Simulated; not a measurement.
The system is WS.

```xyz
2
Lattice="-2.1565 2.1565 2.4747 2.1565 -2.1565 2.4747 2.1565 2.1565 -2.4747" Properties=species:S:1:pos:R:3 pbc="T T T"
W     0.0000    0.0000    2.4747
S     0.0000    0.0000    0.0000
```

The cell was built by a generator and needn't be a form met in nature.

- Program: an electronic-structure code
- Task: relaxation of cell and atoms
- Functional: HSE03
- Potentials or basis: built-in PAW
- Cutoff: 420 eV (not typed: the program's choice for these potentials)
- k mesh: 5 × 5 × 5
- Occupations: fermi-dirac, width 0.05 eV
- Spin: no spin polarisation

At the start: volume 23.02 Å³/atom.

Task: How do energy, volume and symmetry change on relaxing?

Result: It ends after 10 steps and the volume is 14.91 Å³/atom (-35.2 %); space group Fm-3m (No. 225, to 0.05 Å).

Step by step:
| step | energy change (eV) | largest force (eV/Å) | volume (Å³) |
| --- | --- | --- | --- |
| 1 | 0.0000 | 0.0000 | 46.03 |
| 2 | -0.8784 | 0.0000 | 39.65 |
| 3 | -1.3939 | 0.0000 | 35.13 |
| 4 | -1.8348 | 0.0000 | 31.73 |
| 5 | -2.0112 | 0.0000 | 28.74 |
| 6 | -2.0470 | 0.0000 | 29.93 |
| 7 | -2.0474 | 0.0000 | 29.82 |
| 8 | -2.0456 | 0.0000 | 29.82 |
| 9 | -2.0456 | 0.0000 | 29.82 |
| 10 | -2.0456 | 0.0000 | 29.82 |

Final structure:
```yaml
crystal:
  lattice:
    - [-1.74056, 1.74056, 2.46054]
    - [1.74056, -1.74056, 2.46054]
    - [1.74056, 1.74056, -2.46054]
  atoms:
    - { symbol: W, position: [0.50000, 0.50000, 0.00000] }
    - { symbol: S, position: [0.00000, 0.00000, 0.00000] }
```

Caveat: the k mesh is coarse (spacing up to 0.41 Å⁻¹), so the values aren't converged, least of all with exact exchange; the volume moved by over 15 %; the plane-wave basis is chosen anew once the cell has moved, so the energies of steps on either side of that aren't comparable; the PAW data sets come from PBE, with cores solved anew for the run's functional, which leaves a small shift of forces and pressure.

Time and hardware: the HSE03 cell relaxation behind this (2 atoms in its input) took 95 s of wall time on one NVIDIA H100 GPU, with 2 threads of AMD EPYC 7R13 (Zen 3). The host was shared, so the time is rough. The program was a development build.
